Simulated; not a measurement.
# Si63B defect cell: levels of theory

Aim: for Si63B defect cell, compare levels of theory.

Computed with an electronic-structure code (DFT LDA, scalar-relativistic, plane waves, PAW, and further levels as typed in the inputs, unless a step's input says otherwise).

### 1 Starting point

The structure is triclinic, space group P1 (No. 1). Conventional cell: a = 10.804 Å, b = 10.804 Å, c = 10.804 Å, α = 90.00°, β = 90.00°, γ = 90.00°. B (site symmetry 1) has 4 Si at 2.32 to 2.36 Å as nearest neighbours. Si (site symmetry 1) is surrounded by 4 Si at 2.33 to 2.35 Å. Si (site symmetry 1) is surrounded by 4 Si at 2.32 to 2.34 Å. Si (site symmetry 1) is surrounded by 1 B at 2.32 Å and 3 Si at 2.32 to 2.35 Å. Si (site symmetry 1) has 4 Si at 2.30 to 2.35 Å as nearest neighbours. Si (site symmetry 1) has 4 Si at 2.33 to 2.36 Å as nearest neighbours. Around Si (site symmetry 1) lie 4 Si at 2.34 to 2.35 Å. Only part of the 64 independent sites is listed.

Coordinates:

```cif
data_structure
_symmetry_space_group_name_H-M 'P 1'
_symmetry_Int_Tables_number 1
_cell_length_a 10.8040
_cell_length_b 10.8040
_cell_length_c 10.8040
_cell_angle_alpha 90.000
_cell_angle_beta 90.000
_cell_angle_gamma 90.000
_cell_volume 1261.11
loop_
_atom_site_label
_atom_site_type_symbol
_atom_site_fract_x
_atom_site_fract_y
_atom_site_fract_z
_atom_site_occupancy
B1 B 0.00041 0.99969 0.00225 1
Si1 Si 0.99977 0.25010 0.25146 1
Si2 Si 0.24916 0.99945 0.25017 1
Si3 Si 0.24969 0.24890 0.99981 1
Si4 Si 0.12467 0.12556 0.12346 1
Si5 Si 0.12435 0.37607 0.37672 1
Si6 Si 0.37360 0.12560 0.37409 1
Si7 Si 0.37421 0.37419 0.12461 1
Si8 Si 0.00092 0.00066 0.50005 1
Si9 Si 0.99966 0.25000 0.74990 1
Si10 Si 0.25073 0.99942 0.74999 1
Si11 Si 0.24991 0.24995 0.50023 1
Si12 Si 0.12518 0.12624 0.62492 1
Si13 Si 0.12645 0.37472 0.87456 1
Si14 Si 0.37509 0.12533 0.87525 1
Si15 Si 0.37620 0.37605 0.62546 1
Si16 Si 0.99969 0.49991 0.00131 1
Si17 Si 0.00020 0.74879 0.24936 1
Si18 Si 0.24947 0.50107 0.24990 1
Si19 Si 0.25209 0.75061 0.00012 1
Si20 Si 0.12460 0.62590 0.12478 1
Si21 Si 0.12424 0.87553 0.37501 1
Si22 Si 0.37610 0.62493 0.37235 1
Si23 Si 0.37573 0.87326 0.12642 1
Si24 Si 0.00169 0.49960 0.49892 1
Si25 Si 0.99871 0.75081 0.74981 1
Si26 Si 0.24945 0.49977 0.75193 1
Si27 Si 0.25032 0.75069 0.50072 1
Si28 Si 0.12594 0.62598 0.62434 1
Si29 Si 0.12480 0.87430 0.87434 1
Si30 Si 0.37606 0.62454 0.87493 1
Si31 Si 0.37436 0.87445 0.62573 1
Si32 Si 0.49959 0.99955 0.00046 1
Si33 Si 0.50046 0.25073 0.25016 1
Si34 Si 0.74838 0.00058 0.25046 1
Si35 Si 0.75094 0.24922 0.00233 1
Si36 Si 0.62386 0.12567 0.12504 1
Si37 Si 0.62455 0.37576 0.37474 1
Si38 Si 0.87284 0.12392 0.37542 1
Si39 Si 0.87707 0.37363 0.12498 1
Si40 Si 0.50134 0.00056 0.49965 1
Si41 Si 0.49868 0.24835 0.74931 1
Si42 Si 0.74966 0.99792 0.74843 1
Si43 Si 0.75028 0.24962 0.49930 1
Si44 Si 0.62462 0.12425 0.62586 1
Si45 Si 0.62652 0.37692 0.87566 1
Si46 Si 0.87569 0.12635 0.87661 1
Si47 Si 0.87636 0.37612 0.62441 1
Si48 Si 0.49852 0.50081 0.99991 1
Si49 Si 0.49995 0.74918 0.24880 1
Si50 Si 0.75130 0.50043 0.24901 1
Si51 Si 0.75036 0.75028 0.00048 1
Si52 Si 0.62707 0.62497 0.12382 1
Si53 Si 0.62503 0.87440 0.37551 1
Si54 Si 0.87519 0.62532 0.37448 1
Si55 Si 0.87538 0.87453 0.12548 1
Si56 Si 0.49972 0.49896 0.50046 1
Si57 Si 0.49935 0.75134 0.75041 1
Si58 Si 0.75043 0.50009 0.74995 1
Si59 Si 0.74779 0.75113 0.49925 1
Si60 Si 0.62589 0.62441 0.62487 1
Si61 Si 0.62479 0.87404 0.87484 1
Si62 Si 0.87544 0.62462 0.87383 1
Si63 Si 0.87447 0.87523 0.62606 1
```

### 2 Relaxing cell and atoms: Si63B defect cell, no spin

The input, input.yaml:

```yaml
crystal:
  lattice:
    - [10.804, 0.0, 0.0]
    - [0.0, 10.804, 0.0]
    - [0.0, 0.0, 10.804]
  atoms:
    - { symbol: B, position: [0.0004083927, -0.0003062478, 0.0022498808] }
    - { symbol: Si, position: [-0.0002333322, 0.250101453, 0.2514647178] }
    - { symbol: Si, position: [0.2491584298, -0.0005476089, 0.2501736424] }
    - { symbol: Si, position: [0.2496946779, 0.2488959972, -0.0001896302] }
    - { symbol: Si, position: [0.124667874, 0.1255585631, 0.1234590998] }
    - { symbol: Si, position: [0.1243519261, 0.3760657081, 0.3767191142] }
    - { symbol: Si, position: [0.3736012777, 0.12559686, 0.3740923659] }
    - { symbol: Si, position: [0.3742069112, 0.3741930033, 0.1246089338] }
    - { symbol: Si, position: [0.0009222879, 0.0006594051, 0.5000547429] }
    - { symbol: Si, position: [-0.0003362744, 0.2500030441, 0.7499019526] }
    - { symbol: Si, position: [0.2507340368, -0.000584572, 0.7499942661] }
    - { symbol: Si, position: [0.2499064535, 0.2499515845, 0.5002306717] }
    - { symbol: Si, position: [0.1251829508, 0.1262355133, 0.6249195894] }
    - { symbol: Si, position: [0.1264453279, 0.3747169076, 0.8745578199] }
    - { symbol: Si, position: [0.3750932416, 0.1253289878, 0.8752495487] }
    - { symbol: Si, position: [0.3761958195, 0.3760545566, 0.6254576457] }
    - { symbol: Si, position: [-0.0003113072, 0.4999068731, 0.0013082173] }
    - { symbol: Si, position: [0.0002047891, 0.7487867705, 0.2493617501] }
    - { symbol: Si, position: [0.2494654635, 0.5010664613, 0.2499008108] }
    - { symbol: Si, position: [0.2520919167, 0.7506077559, 0.0001155191] }
    - { symbol: Si, position: [0.1245967198, 0.6258998328, 0.1247772018] }
    - { symbol: Si, position: [0.1242372052, 0.8755258541, 0.3750118089] }
    - { symbol: Si, position: [0.3761005745, 0.6249318833, 0.3723531211] }
    - { symbol: Si, position: [0.3757306242, 0.8732619947, 0.1264242467] }
    - { symbol: Si, position: [0.0016858245, 0.499604747, 0.4989219716] }
    - { symbol: Si, position: [-0.0012931081, 0.7508077144, 0.7498129228] }
    - { symbol: Si, position: [0.2494461681, 0.4997746948, 0.7519330939] }
    - { symbol: Si, position: [0.2503211027, 0.7506902323, 0.5007190926] }
    - { symbol: Si, position: [0.1259426334, 0.625982369, 0.6243424043] }
    - { symbol: Si, position: [0.1248008258, 0.8742958531, 0.8743417593] }
    - { symbol: Si, position: [0.3760565603, 0.6245355835, 0.8749267388] }
    - { symbol: Si, position: [0.3743587316, 0.8744507564, 0.6257295797] }
    - { symbol: Si, position: [0.4995877175, -0.0004462423, 0.0004568286] }
    - { symbol: Si, position: [0.5004632426, 0.250733453, 0.2501580567] }
    - { symbol: Si, position: [0.7483767671, 0.0005833918, 0.2504612451] }
    - { symbol: Si, position: [0.750942371, 0.2492165229, 0.002333217] }
    - { symbol: Si, position: [0.6238593242, 0.1256728557, 0.1250425354] }
    - { symbol: Si, position: [0.6245491182, 0.3757553983, 0.374739513] }
    - { symbol: Si, position: [0.8728381879, 0.1239195868, 0.3754236006] }
    - { symbol: Si, position: [0.8770714232, 0.3736289715, 0.1249843157] }
    - { symbol: Si, position: [0.5013427745, 0.0005617089, 0.4996523317] }
    - { symbol: Si, position: [0.4986838906, 0.2483513964, 0.749307751] }
    - { symbol: Si, position: [0.7496590064, -0.0020817458, 0.748432363] }
    - { symbol: Si, position: [0.7502810519, 0.2496214436, 0.4993013415] }
    - { symbol: Si, position: [0.6246228071, 0.1242478482, 0.6258584933] }
    - { symbol: Si, position: [0.6265179138, 0.3769193035, 0.8756569769] }
    - { symbol: Si, position: [0.8756915518, 0.1263542165, 0.8766090789] }
    - { symbol: Si, position: [0.8763561689, 0.3761220691, 0.6244125764] }
    - { symbol: Si, position: [0.4985193461, 0.5008118778, -8.68497e-05] }
    - { symbol: Si, position: [0.4999484718, 0.7491767672, 0.2487958613] }
    - { symbol: Si, position: [0.7512978218, 0.5004304896, 0.2490142238] }
    - { symbol: Si, position: [0.7503613667, 0.7502828584, 0.0004830151] }
    - { symbol: Si, position: [0.6270670778, 0.6249678803, 0.1238156024] }
    - { symbol: Si, position: [0.6250338233, 0.8744017433, 0.3755077451] }
    - { symbol: Si, position: [0.8751948745, 0.6253207162, 0.374475147] }
    - { symbol: Si, position: [0.8753828941, 0.8745277156, 0.1254787665] }
    - { symbol: Si, position: [0.4997213947, 0.4989648219, 0.500461425] }
    - { symbol: Si, position: [0.4993464514, 0.751336432, 0.7504099928] }
    - { symbol: Si, position: [0.7504329001, 0.500093803, 0.7499450648] }
    - { symbol: Si, position: [0.7477909129, 0.7511312204, 0.4992466568] }
    - { symbol: Si, position: [0.6258850998, 0.6244090054, 0.6248675246] }
    - { symbol: Si, position: [0.6247924937, 0.8740387863, 0.874841069] }
    - { symbol: Si, position: [0.875440898, 0.6246166436, 0.8738299858] }
    - { symbol: Si, position: [0.8744694414, 0.8752312267, 0.6260618309] }
scf:
  occupations: { method: gaussian, width: 0.1 }
output:
  forces: true
  stress: false
  eigenvalues: true
hamiltonian:
  xc: lda
relax:
  f_tol: 0.01
  max_steps: 80
  cell: { stress_tol: 0.05, fix: [shape] }
kpoints:
  mp_grid: { grid: [2, 2, 2], shift: [0.5, 0.5, 0.5] }
```

On the command line:

```
dft run input.yaml --threads 8 --pin off --max-ram 20480MiB --backend cpu --events-out ev --progress --plain --runs-dir out
```

Output:

```text
Warning: RAYON_NUM_THREADS=8 ignored (pool sized by the plan → 8); use --threads N
Engine: dft, aarch64-unknown-linux-gnu
Pseudopotentials: kind: paw
Pseudopotential: B, paw, valence charge 3, recommended cutoff 420 eV (normal), B.paw
Pseudopotential: Si, paw, valence charge 4, recommended cutoff 420 eV (normal), Si.paw
Functional definition: SPW92
  exchange = slater_x
  correlation = pw_c
Crystal: 64 atoms, lattice volume = 1261.112 Å³
Basis set: ecut = 420 eV, 24573 PW (Γ)
Bands: 192, of which v1, the nominal top of the filled ones, is band 128 counted from 1 (127 counted from 0)
Symmetry: 1 space group operations
Space group: P1 (ITA 1), of the structure as read, at distance tolerance 1.1e-4 Å
k-points: 4 of 8 (time reversal used)
Non-local potential: B, projectors of the file, l = 0: 2, l = 1: 2, l = 2: 1
Non-local potential: Si, projectors of the file, l = 0: 2, l = 1: 2, l = 2: 2
PAW form: soft (Blöchl's): semilocal exchange-correlation on the pseudo side does not see the compensation charge
PAW frozen core: B, regenerated for the run's functional, and the local potential with it (the file was generated under x = pbe(κ = 0.804, μ = 0.2195149727645171), c = pbe(β = 0.06672455060314922))
PAW frozen core: Si, regenerated for the run's functional, and the local potential with it (the file was generated under x = pbe(κ = 0.804, μ = 0.2195149727645171), c = pbe(β = 0.06672455060314922))
PAW one-centre angular grid: B, 110 points (default); XC on 64 Gauss nodes
PAW one-centre angular grid: Si, 110 points (default); XC on 64 Gauss nodes
Initial density: superposition of atomic densities (neutral atoms: chi_scale 0, normalization atom), corrected by the library's trained network
Initial wavefunctions: pseudopotential atomic-orbital guess
Functional: x = slater, c = lda
SCF iter   1: F=—  HF=-38492.098687 eV  |F-HF|=—  |Δ(HF+E_count)|=         —  Δρ=4.32e-3  dr2=1.57e-1  ethr=1.77e-3  ⟨swp⟩=9.5  Hψ=4261  notcnv=0
preconditioner: auto → Resta (q_TF=auto, 2.090 Å⁻¹)  ε∞=5.5  [insulator: Δε(μ)=0.975 eV  Ē_g=7.835 eV  σ=0.100 eV  W_gap=0.68  n_scr=178 (ndim 8)  ℏωp=16.7 eV  f_vac=0.000  D(μ)=17.62/eV (n_scr^D=80)  ε∞_Penn≈5.5]
SCF iter   2: F=—  HF=-38492.077932 eV  |F-HF|=—  |Δ(HF+E_count)|=   2.08e-2  Δρ=2.41e-3  dr2=4.57e-2  ethr=6.16e-5  ⟨swp⟩=2.0  Hψ=888  notcnv=0
SCF iter   3: F=—  HF=-38492.069615 eV  |F-HF|=—  |Δ(HF+E_count)|=   8.32e-3  Δρ=3.00e-4  dr2=1.93e-3  ethr=1.79e-5  ⟨swp⟩=1.0  Hψ=536  notcnv=0
SCF iter   4: F=—  HF=-38492.069315 eV  |F-HF|=—  |Δ(HF+E_count)|=   2.99e-4  Δρ=7.56e-5  dr2=1.41e-4  ethr=7.58e-7  ⟨swp⟩=2.0  Hψ=924  notcnv=0
SCF iter   5: F=—  HF=-38492.069368 eV  |F-HF|=—  |Δ(HF+E_count)|=   5.27e-5  Δρ=3.88e-5  dr2=8.35e-5  ethr=5.52e-8  ⟨swp⟩=2.0  Hψ=972  notcnv=0
SCF iter   6: F=—  HF=-38492.068427 eV  |F-HF|=—  |Δ(HF+E_count)|=   9.41e-4  Δρ=1.29e-5  dr2=3.58e-6  ethr=3.27e-8  ⟨swp⟩=2.0  Hψ=836  notcnv=0
SCF iter   7: F=—  HF=-38492.068427 eV  |F-HF|=—  |Δ(HF+E_count)|=   1.28e-7  Δρ=2.23e-6  dr2=1.05e-7  ethr=1.40e-9  ⟨swp⟩=2.0  Hψ=924  notcnv=0
SCF iter   8: F=-38492.068427 eV  HF=-38492.068427 eV  |F-HF|=4.73e-9  |Δ(HF+E_count)|=   2.10e-8  Δρ=4.20e-7  dr2=6.16e-9  ethr=3.92e-11  ⟨swp⟩=12.0  Hψ=3953  notcnv=0
SCF 1 converged in 8 iterations: F = -38492.068427 eV  dr2 = 6.16e-9
relax step   1: F+E_penalty+E_count = -38492.06842677 eV  Δ(F+E_penalty+E_count) = +0.000e0 eV  max|allowed force component| = 1.552e0 eV/Å  Δτ_max = 0.0000 Å  P = -0.846 GPa  Ω = 1261.112 Å³  fix = [alpha, beta, gamma, b/a, c/a]  reactions: b/a +0.011, c/a -0.001 GPa; alpha +0.119, beta +0.078, gamma -0.054 GPa/rad  (8 SCF iters, dr2 threshold 1.00e-7 eV, accepted)
[... 14 lines left out ...]
[... 121 lines left out ...]
    - { symbol: Si, position: [0.12507513544983984, 0.12502494217663487, 0.6261812075886981] }
    - { symbol: Si, position: [0.12507879252173798, 0.3738706352807133, 0.875046118456233] }
    - { symbol: Si, position: [0.3739316030093234, 0.12501074139752802, 0.8750395404625939] }
    - { symbol: Si, position: [0.37501280182423014, 0.37493485033295204, 0.6251321243777919] }
    - { symbol: Si, position: [7.473321355546838e-5, 0.500012784406287, 4.373120950307204e-5] }
    - { symbol: Si, position: [-0.0017346579370912058, 0.754798312913463, 0.24526487265964986] }
    - { symbol: Si, position: [0.24976634598449102, 0.4998782575643558, 0.24973803513300386] }
    - { symbol: Si, position: [0.24530287004342322, 0.7548003857986697, -0.0017571025766678744] }
    - { symbol: Si, position: [0.12507465130603435, 0.6261657667390602, 0.12504144484822655] }
    - { symbol: Si, position: [0.12507618722217098, 0.8750147370752837, 0.3739045440822906] }
    - { symbol: Si, position: [0.3749956469251595, 0.6250867345335819, 0.3749632814676056] }
    - { symbol: Si, position: [0.37394705555847846, 0.8750141024341509, 0.12505504242829782] }
    - { symbol: Si, position: [7.471710918787548e-5, 0.5000186897107558, 0.500049219457388] }
    - { symbol: Si, position: [0.0018867682717982005, 0.7547846902836841, 0.7548318704757946] }
    - { symbol: Si, position: [0.24977594145276114, 0.5001432584310618, 0.7503401002803839] }
    - { symbol: Si, position: [0.24978301436343903, 0.7503157216822787, 0.5001766059235119] }
    - { symbol: Si, position: [0.12435547502500574, 0.626985754831856, 0.6270109573557803] }
    - { symbol: Si, position: [0.11021529209502713, 0.8898766267521291, 0.8899098864424023] }
    - { symbol: Si, position: [0.3731074230876452, 0.6269825958783115, 0.8757718606156415] }
    - { symbol: Si, position: [0.37311039069587376, 0.8757513375078395, 0.6270156825632547] }
    - { symbol: Si, position: [0.5000736322579417, 1.4928293812759136e-5, 4.2920195588236026e-5] }
    - { symbol: Si, position: [0.4999376224856839, 0.24971437578316383, 0.24974652666279493] }
    - { symbol: Si, position: [0.754845571538893, -0.0017935976513617452, 0.24525841767473774] }
    - { symbol: Si, position: [0.7548588058592143, 0.24524099667327373, -0.001759640605645682] }
    - { symbol: Si, position: [0.626217185511503, 0.1250236667304705, 0.1250406435202757] }
    - { symbol: Si, position: [0.6251547833611945, 0.37493477971013867, 0.37497130156704206] }
    - { symbol: Si, position: [0.8750725991323666, 0.12500850157568977, 0.37389735064889407] }
    - { symbol: Si, position: [0.8750875153586389, 0.3738694288657033, 0.1250545520171574] }
    - { symbol: Si, position: [0.5000739938875194, 2.232954699063519e-5, 0.5000503908406942] }
    - { symbol: Si, position: [0.500219566785013, 0.24970696230936706, 0.7503506647890646] }
    - { symbol: Si, position: [0.7548589167171005, 0.0018127709815254115, 0.7548315604263044] }
    - { symbol: Si, position: [0.7503815501189781, 0.24971322805467303, 0.5001782673238568] }
    - { symbol: Si, position: [0.6270563647498772, 0.12428544069010729, 0.6270161319767055] }
    - { symbol: Si, position: [0.6270433274827701, 0.3730528886479449, 0.875780872414678] }
    - { symbol: Si, position: [0.8899365609487391, 0.11015345038148054, 0.8899140430724982] }
    - { symbol: Si, position: [0.8758101413675654, 0.37304744757909275, 0.6270162390123671] }
    - { symbol: Si, position: [0.5000753246532708, 0.5000223762341041, 4.527425201191534e-5] }
    - { symbol: Si, position: [0.5002190567382394, 0.7503067779484001, 0.2497527666685616] }
    - { symbol: Si, position: [0.7503733430981073, 0.5001429354466936, 0.24974375190944756] }
    - { symbol: Si, position: [0.7548696623288642, 0.7547997008755006, 0.0018454620066336764] }
    - { symbol: Si, position: [0.6270580631407292, 0.6269904241866802, 0.12431018593972637] }
    - { symbol: Si, position: [0.6270449147480768, 0.8757498738668249, 0.37308712877995936] }
    - { symbol: Si, position: [0.8758039706152917, 0.6269829570273732, 0.3730766085753027] }
    - { symbol: Si, position: [0.8899444578419424, 0.8898871825688632, 0.11018146558497952] }
    - { symbol: Si, position: [0.5000751153322365, 0.5000140253107564, 0.5000425718364784] }
    - { symbol: Si, position: [0.49993921792847507, 0.7503136102866008, 0.7503440172144394] }
    - { symbol: Si, position: [0.7503652641337607, 0.4998758461388053, 0.7503357004846811] }
    - { symbol: Si, position: [0.7503832546894545, 0.7503197420020923, 0.4999152093639757] }
    - { symbol: Si, position: [0.6251535690858205, 0.6250999174092428, 0.6251178571069347] }
    - { symbol: Si, position: [0.626220635913903, 0.8750131430990342, 0.8750484166907598] }
    - { symbol: Si, position: [0.8750734575131335, 0.626147834852693, 0.8750386207348395] }
    - { symbol: Si, position: [0.8750890996983567, 0.8750133972551052, 0.6261978415769506] }
```

It took 2.7 min on 8 threads of Arm Neoverse V2, shared host; peak memory 4.1 GiB.

Step by step:

```
step  energy from step 1 (eV/cell)  largest force component (eV/Å)  pressure (GPa)  volume (Å³)
   1                        0.0000                          1.5521           -0.85      1261.11
   2                       -1.4423                          0.6012           -0.24      1247.64
   3                       -1.5568                          0.5305            0.17      1240.63
   4                       -1.6439                          0.0212           -0.01      1243.25
   5                       -1.6441                          0.0013            0.00      1243.16
   6                       -1.6389                          0.0013           -0.01      1243.16
```

Step 1 is the start. Step 6 repeats the geometry before it on a plane-wave basis chosen anew for that cell, so its energy need not be comparable with the rows above.

|  | before | after | change |
| --- | --- | --- | --- |
| a (Å) | 10.804 | 10.752 | -0.5 % |
| b (Å) | 10.804 | 10.752 | -0.5 % |
| c (Å) | 10.804 | 10.752 | -0.5 % |
| volume (Å³/atom) | 19.70 | 19.42 | -1.4 % |
| shortest distance (Å) | 2.298 | 2.051 | -10.7 % |
| space group (0.01 Å) | P1 | P-43m | changed |

(Part 1 of 4 ends here.)
